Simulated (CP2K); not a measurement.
**GFN0-xTB run of C3H10Si (trimethylsilane)**

Aim: the energy change on altering one bond length of C3H10Si (trimethylsilane) at GFN0-xTB, from 2 runs. 

Program for the calculation: CP2K 2026.2.

2 further runs of the same task are left out: 1 that didn't finish, 1 set aside as unsound or not needed.

## (1) The molecule

C3H10Si has 14 atoms, charge 0, and is taken as a singlet. SMILES: `C[SiH](C)C`. The coordinates come from a PBE0-D4/def2-TZVP relaxation.

Bond lengths: C1–Si2 1.874 Å, Si2–C3 1.874 Å, Si2–C4 1.874 Å, C1–H5 1.093 Å, C1–H6 1.093 Å, C1–H7 1.094 Å, Si2–H8 1.494 Å, C3–H9 1.094 Å, C3–H10 1.093 Å, C3–H11 1.093 Å, C4–H12 1.093 Å, C4–H13 1.094 Å, C4–H14 1.093 Å. Some angles: C1–Si2–C3 110.3°, C1–Si2–C4 110.3°, C3–Si2–C4 110.3°, C1–Si2–H8 108.6°, C3–Si2–H8 108.6°, C4–Si2–H8 108.6°, Si2–C1–H5 111.2°, Si2–C1–H6 111.1°, Si2–C1–H7 110.9°, Si2–C3–H9 110.9°.

## (2) Energy and forces at GFN0-xTB

Input file molecule.xyz:

```xyz
14

C     -0.956800     1.082600    -1.038400
Si    -0.338800    -0.014600     0.348900
C      1.239400     0.684100     1.077800
C     -0.051300    -1.756700    -0.277600
H     -1.888100     0.697200    -1.460900
H     -1.145900     2.098700    -0.683100
H     -0.221600     1.141300    -1.845900
H     -1.379500    -0.059300     1.420400
H      2.029000     0.733500     0.322800
H      1.601800     0.063500     1.901200
H      1.081800     1.694100     1.464300
H     -0.968800    -2.184000    -0.689800
H      0.706900    -1.767300    -1.065700
H      0.291900    -2.413100     0.526000
```

Input file calc.inp:

```
&GLOBAL
   PROJECT_NAME calc
   RUN_TYPE ENERGY_FORCE
   PRINT_LEVEL MEDIUM
&END GLOBAL

&FORCE_EVAL
   METHOD QS
   &DFT
      CHARGE 0
      MULTIPLICITY 1
      ! Quickstep
      &QS
         METHOD XTB
         EPS_DEFAULT 1.0E-10
         &XTB
            GFN_TYPE 0
            CHECK_ATOMIC_CHARGES F
         &END XTB
      &END QS
      &POISSON
         PERIODIC NONE
         POISSON_SOLVER ANALYTIC
      &END POISSON
      &SCF
         SCF_GUESS ATOMIC
         EPS_SCF 1.0E-07
         MAX_SCF 150
         ADDED_MOS 2
         &DIAGONALIZATION
            ALGORITHM STANDARD
         &END DIAGONALIZATION
         &MIXING
            METHOD DIRECT_P_MIXING
            ALPHA 0.4
         &END MIXING
         &SMEAR ON
            METHOD FERMI_DIRAC
            ELECTRONIC_TEMPERATURE [K] 300
         &END SMEAR
      &END SCF
      &PRINT
         &MOMENTS
            PERIODIC F
            REFERENCE COM
            MAX_MOMENT 1
         &END MOMENTS
         &MO ON
            ENERGIES T
            OCCUPATION_NUMBERS T
            NDIGITS 6
            &EACH
               QS_SCF 0
            &END EACH
            ADD_LAST NUMERIC
         &END MO
         &HIRSHFELD OFF
         &END HIRSHFELD
      &END PRINT
   &END DFT
   ! structure
   &SUBSYS
      ! vacuum box
      &CELL
         ABC [angstrom] 19.9 20.5 19.7
         PERIODIC NONE
      &END CELL
      &TOPOLOGY
         COORD_FILE_NAME molecule.xyz
         COORD_FILE_FORMAT XYZ
         &CENTER_COORDINATES
         &END CENTER_COORDINATES
      &END TOPOLOGY
   &END SUBSYS
   &PRINT
      &FORCES ON
      &END FORCES
   &END PRINT
&END FORCE_EVAL
```

Launch:

```bash
$ OMP_NUM_THREADS=1 cp2k.psmp -i calc.inp > calc.out 2>&1
```

The program printed:

```text
CP2K| version string:                                       CP2K version 2026.2
[...]
 GLOBAL| Method name                                                        CP2K
[...]
 GLOBAL| Run type                                                   ENERGY_FORCE
[...]
                             - Atoms:                                         14
[...]
                             - Spherical basis functions:                     41
[...]
 Number of electrons:                                                         26
[...]
  Fermi energy:                                                -0.23506447239062
[...]
 TB_DIPOLE| Moment [Debye]          0.13373169       0.00522981      -0.13714576
 TB_DIPOLE| Derivative [a.u.]       0.00000000       0.00000000       0.00000000
[...]
 ENERGY| Total FORCE_EVAL ( QS ) energy [hartree]            -13.719328719307052
 FORCES| Atomic forces [hartree/bohr]
 FORCES|   Atom     x               y               z               |f|
 FORCES|      1 -6.27899835E-04  8.01500206E-04 -8.10533207E-04   1.30139343E-03
 FORCES|      2 -8.84296239E-03 -3.60467820E-04  9.08237606E-03   1.26813830E-02
 FORCES|      3  9.54374788E-04  4.58141619E-04  7.45305850E-04   1.29468366E-03
 FORCES|      4  6.89650047E-05 -1.28084036E-03 -2.65512739E-04   1.30988748E-03
 FORCES|      5  6.64170724E-04 -8.51877969E-04  1.06208042E-03   1.51487083E-03
 FORCES|      6  6.13498262E-04 -9.90045035E-04  9.85625942E-04   1.52578760E-03
 FORCES|      7  3.65828428E-04 -1.07247039E-03  1.59910134E-03   1.95988476E-03
 FORCES|      8  1.17321361E-02  5.03630053E-04 -1.20764708E-02   1.68445186E-02
 FORCES|      9 -1.76071384E-03 -6.81431412E-04 -4.78854774E-04   1.94775868E-03
 FORCES|     10 -1.21846954E-03 -4.88050093E-04 -7.67278590E-04   1.52038724E-03
 FORCES|     11 -1.16260316E-03 -6.34371754E-04 -7.12938671E-04   1.50411275E-03
 FORCES|     12 -7.64480518E-05  1.43911279E-03  4.39134150E-04   1.50656189E-03
 FORCES|     13 -5.33196049E-04  1.68524010E-03  8.62770795E-04   1.96690256E-03
[...]
```

It took 0.32 s on 1 thread of Arm Neoverse V1, shared host.

## (3) The distorted shape

Input file molecule.xyz:

```xyz
14

C     -1.692030     1.023898    -0.230867
Si    -1.074030    -0.073302     1.156433
C      0.504170     0.625398     1.885333
C     -0.786530    -1.815402     0.529933
H     -2.623330     0.638498    -0.653367
H     -1.881130     2.039998     0.124433
H     -0.221600     1.141300    -1.845900
H     -2.114730    -0.118002     2.227933
H      1.293770     0.674798     1.130333
H      0.866570     0.004798     2.708733
H      0.346570     1.635398     2.271833
H     -1.704030    -2.242702     0.117733
H     -0.028330    -1.826002    -0.258167
H     -0.443330    -2.471802     1.333533
```

Input file molecule.inp:

```
&FORCE_EVAL
    METHOD QS
    &DFT
        &QS
            METHOD XTB
            EPS_DEFAULT 1.0E-10
            &XTB
                GFN_TYPE 0
                CHECK_ATOMIC_CHARGES F
            &END
        &END
        &POISSON
            PERIODIC NONE
            POISSON_SOLVER ANALYTIC
        &END
        &SCF
            SCF_GUESS ATOMIC
            EPS_SCF 1.0E-07
            MAX_SCF 150
            ADDED_MOS 2
            &DIAGONALIZATION
                ALGORITHM STANDARD
            &END
            &MIXING
                METHOD DIRECT_P_MIXING
                ALPHA 0.4
            &END
            &SMEAR ON
                METHOD FERMI_DIRAC
                ELECTRONIC_TEMPERATURE [K] 300
            &END
        &END
        &PRINT
            &MOMENTS
                PERIODIC F
                REFERENCE COM
                MAX_MOMENT 1
            &END
            &MO ON
                ENERGIES T
                OCCUPATION_NUMBERS T
                NDIGITS 6
                &EACH
                    QS_SCF 0
                &END
                ADD_LAST NUMERIC
            &END
            &HIRSHFELD OFF
            &END
        &END
    &END
    &SUBSYS
        &CELL
            ABC 19.9 20.5 20.6
            PERIODIC NONE
        &END
        &TOPOLOGY
            COORD_FILE_NAME molecule.xyz
            COORD_FILE_FORMAT XYZ
            &CENTER_COORDINATES
            &END
        &END
    &END
    &PRINT
        &FORCES ON
        &END
    &END
&END

&GLOBAL
    PROJECT_NAME molecule
    RUN_TYPE ENERGY_FORCE
    PRINT_LEVEL MEDIUM
&END
```

Launch:

```bash
$ OMP_NUM_THREADS=1 cp2k.psmp -i molecule.inp > molecule.out 2>&1
```

The program printed:

```text
CP2K| version string:                                       CP2K version 2026.2
[...]
 GLOBAL| Method name                                                        CP2K
[...]
 GLOBAL| Run type                                                   ENERGY_FORCE
[...]
                             - Atoms:                                         14
[...]
                             - Spherical basis functions:                     41
[...]
 Number of electrons:                                                         26
[...]
  Fermi energy:                                                -0.39944304114936
[...]
 TB_DIPOLE| Moment [Debye]         -3.07291310      -0.40604505       3.66440147
 TB_DIPOLE| Derivative [a.u.]       0.00000000       0.00000000       0.00000000
[...]
 ENERGY| Total FORCE_EVAL ( QS ) energy [hartree]            -13.596014198889156
 FORCES| Atomic forces [hartree/bohr]
 FORCES|   Atom     x               y               z               |f|
 FORCES|      1  1.21046682E-03 -4.59036831E-03  7.15174254E-03   8.58394621E-03
 FORCES|      2  1.21396034E-03 -4.01994933E-04 -4.37688493E-04   1.35161786E-03
 FORCES|      3  1.21074387E-03  2.99734261E-04  1.22755032E-03   1.75003461E-03
 FORCES|      4  1.62831764E-04 -1.74903913E-03  4.71652837E-05   1.75723550E-03
 FORCES|      5  8.95084773E-03  8.20940825E-04 -1.19370920E-02   1.49427502E-02
 FORCES|      6  9.66467193E-03  2.13580346E-03 -1.12033021E-02   1.49492982E-02
 FORCES|      7 -2.79191913E-02 -2.74718075E-03  3.16015729E-02   4.22573977E-02
 FORCES|      8  1.06117587E-02  3.30248890E-03 -1.60501103E-02   1.95223436E-02
 FORCES|      9 -1.80030184E-03 -6.51376345E-04 -6.22770052E-04   2.01326114E-03
 FORCES|     10 -1.20575298E-03 -5.02000105E-04 -6.22235336E-04   1.44672774E-03
 FORCES|     11 -1.21073349E-03 -5.55382977E-04 -7.38336376E-04   1.52297946E-03
 FORCES|     12 -1.51033549E-04  1.46853698E-03  3.86112292E-04   1.52594059E-03
 FORCES|     13 -5.25529312E-04  1.80467525E-03  7.68288023E-04   2.03059112E-03
[...]
```

Wall time 0.29 s (1 thread of Arm Neoverse V1, shared host).

## (4) Outcome

Level: GFN0-xTB.

```
                                                         quantity         value
                                        first shape: total energy  -13.71933 Eh
           first shape: dipole moment (from atomic charges alone)        0.19 D
                                         first shape: HOMO energy     -11.92 eV
                                         first shape: LUMO energy      -5.50 eV
                                       first shape: HOMO–LUMO gap       6.42 eV
                                   first shape: dispersion energy  -9.02 kJ/mol
                            first shape: largest force on an atom    0.866 eV/Å
                                    distorted shape: total energy  -13.59601 Eh
       distorted shape: dipole moment (from atomic charges alone)        4.80 D
                                     distorted shape: HOMO energy     -11.92 eV
                                     distorted shape: LUMO energy      -9.97 eV
                                   distorted shape: HOMO–LUMO gap       1.95 eV
                               distorted shape: dispersion energy  -9.82 kJ/mol
                        distorted shape: largest force on an atom    2.173 eV/Å
energy change with the C1–H7 bond stretched from 1.094 to 2.187 Å      3.356 eV
```

In words: One bond (distorted shape) is far stretched, which a spin-restricted single reference describes badly. With the C1–H7 bond stretched from 1.094 to 2.187 Å the energy rises by 3.36 eV (77 kcal/mol). The first shape isn't relaxed at this level, so the change isn't measured from a minimum. A restricted reference can't describe the breaking bond well at this length. The largest force (first shape) is 0.87 eV/Å: the shape isn't a stationary point for this species at this level. The dipole (first shape) comes from point charges on the atoms alone, without atomic dipoles, so it is partial. The dipole (distorted shape) comes from point charges on the atoms alone, without atomic dipoles, so it is partial.
